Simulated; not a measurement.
**Eu(OMe)3 (C3H9EuO3): a ladder of methods and basis sets**

The task here is to estimate one member of a computed series from the others.

Method: as each input shows; program: unnamed code, Gaussian basis.

The runs, in order: PBE-D4/def2-TZVP, r2SCAN-D4/def2-TZVP, ωB97M-V/def2-TZVP, CAM-B3LYP-D4/def2-TZVP, PBE-D4/def2-SVP, PBE0-D4/def2-SVP, MP2/def2-TZVP, RPA/def2-TZVP.

## The geometry

The geometry is that of the septet, from an earlier relaxation (PBE-D4/def2-SVP).

16 atoms, charge 0, spin multiplicity 7.

Atoms are counted from 1 here; the program's logs count them from 0.

Bond lengths: Eu1–O2 2.141 Å, Eu1–O7 2.141 Å, Eu1–O12 2.141 Å, O2–C3 1.380 Å, C3–H4 1.121 Å, C3–H5 1.121 Å, C3–H6 1.120 Å, O7–C8 1.380 Å, C8–H9 1.120 Å, C8–H10 1.121 Å, C8–H11 1.121 Å, O12–C13 1.380 Å, C13–H14 1.121 Å, C13–H15 1.121 Å, C13–H16 1.120 Å. Angles: O2–Eu1–O7 120.0°, O2–Eu1–O12 120.0°, O7–Eu1–O12 120.0°, Eu1–O2–C3 179.5°, O2–C3–H4 112.2°, O2–C3–H5 112.3°, O2–C3–H6 113.1°, H4–C3–H5 105.6°, H4–C3–H6 106.5°, H5–C3–H6 106.6°, Eu1–O7–C8 179.6°, O7–C8–H9 113.1°, O7–C8–H10 112.4°, O7–C8–H11 112.2°, H9–C8–H10 106.7°, H9–C8–H11 106.4°, H10–C8–H11 105.6°, Eu1–O12–C13 179.4° and more.

Eu takes a core potential in the def2 sets. No spin-orbit coupling is included.

PBE0-D4/def2-TZVP was run before; its log isn't repeated, and its numbers join the tables.

Set-up of the first run:

start.molden holds the orbitals of an earlier run on this state, given as this run's starting guess.

File in.yaml:

```yaml
crystal:
  periodic: [false, false, false]
  atoms:
    - {symbol: Eu, position_ang: [0.012267, -0.019130, -0.030028]}
    - {symbol: O, position_ang: [2.046226, 0.286955, 0.565022]}
    - {symbol: C, position_ang: [3.353405, 0.488251, 0.960177]}
    - {symbol: H, position_ang: [3.944178, 1.056229, 0.195393]}
    - {symbol: H, position_ang: [3.905772, -0.474983, 1.112311]}
    - {symbol: H, position_ang: [3.439889, 1.061641, 1.918181]}
    - {symbol: O, position_ang: [-0.951930, 1.398413, -1.313083]}
    - {symbol: C, position_ang: [-1.578050, 2.316588, -2.131905]}
    - {symbol: H, position_ang: [-1.362412, 2.155370, -3.218707]}
    - {symbol: H, position_ang: [-1.279026, 3.370934, -1.897992]}
    - {symbol: H, position_ang: [-2.693545, 2.289254, -2.022917]}
    - {symbol: O, position_ang: [-1.073380, -1.713368, 0.700369]}
    - {symbol: C, position_ang: [-1.780056, -2.796850, 1.181696]}
    - {symbol: H, position_ang: [-1.105092, -3.633761, 1.498670]}
    - {symbol: H, position_ang: [-2.464832, -3.237283, 0.411721]}
    - {symbol: H, position_ang: [-2.413424, -2.548249, 2.071082]}
basis:
  gaussian: {orbitals: def2-TZVP, initial_orbitals: start.molden}
magnetization: {spin_polarized: true, initial_magnetization: 6}
hamiltonian: {xc: pbe, dispersion: d4}
scf: {omitted_lower_state_checks: [starts]}
output: {forces: true, orbitals: {seedname: orbitals}}
```

The run is started by

```bash
dft run in.yaml --threads 4 --pin off --events-out ev --progress --plain --max-ram 6963MiB
```

Among the steps run: PBE-D4/def2-TZVP; r2SCAN-D4/def2-TZVP; ωB97M-V/def2-TZVP; CAM-B3LYP-D4/def2-TZVP; PBE-D4/def2-SVP; PBE0-D4/def2-SVP; MP2/def2-TZVP; RPA/def2-TZVP.

One of the session's tables, all rows but one given; the rest of the session is left out.

It belongs to the step «Levels side by side». 

```
                 level  HOMO (eV)  LUMO (eV)  gap (eV)
       PBE-D4/def2-SVP          ?          ?         ?
      PBE-D4/def2-TZVP      -4.93      -4.75      0.18
   r2SCAN-D4/def2-TZVP      -5.49      -4.78      0.71
      PBE0-D4/def2-SVP      -6.81      -4.00      2.81
     PBE0-D4/def2-TZVP      -7.02      -4.06      2.96
CAM-B3LYP-D4/def2-TZVP      -8.45      -2.88      5.58
     ωB97M-V/def2-TZVP      -9.42      -1.64      7.77
```

Estimate the missing values for PBE-D4/def2-SVP.

The run gave: HOMO (eV): -4.68; LUMO (eV): -4.50; gap (eV): 0.17. In the column «HOMO (eV)» it is the highest.

Cost: 9 timed runs behind this (inputs of 16 atoms) needed 24 s to 3.9 min of wall time each (median 69 s), on 4 threads of Arm Neoverse V1. Of these: PBE-D4/def2-SVP single point, 24 s; PBE0-D4/def2-SVP single point, 25 s; MP2/def2-TZVP single point, 69 s; r2SCAN-D4/def2-TZVP single point, 87 s; CAM-B3LYP-D4/def2-TZVP single point, 3.2 min; wB97M-V/def2-TZVP single point, 3.9 min. The times give a sense of scale, and aren't a controlled comparison. The hosts were shared, and the program was a development build.
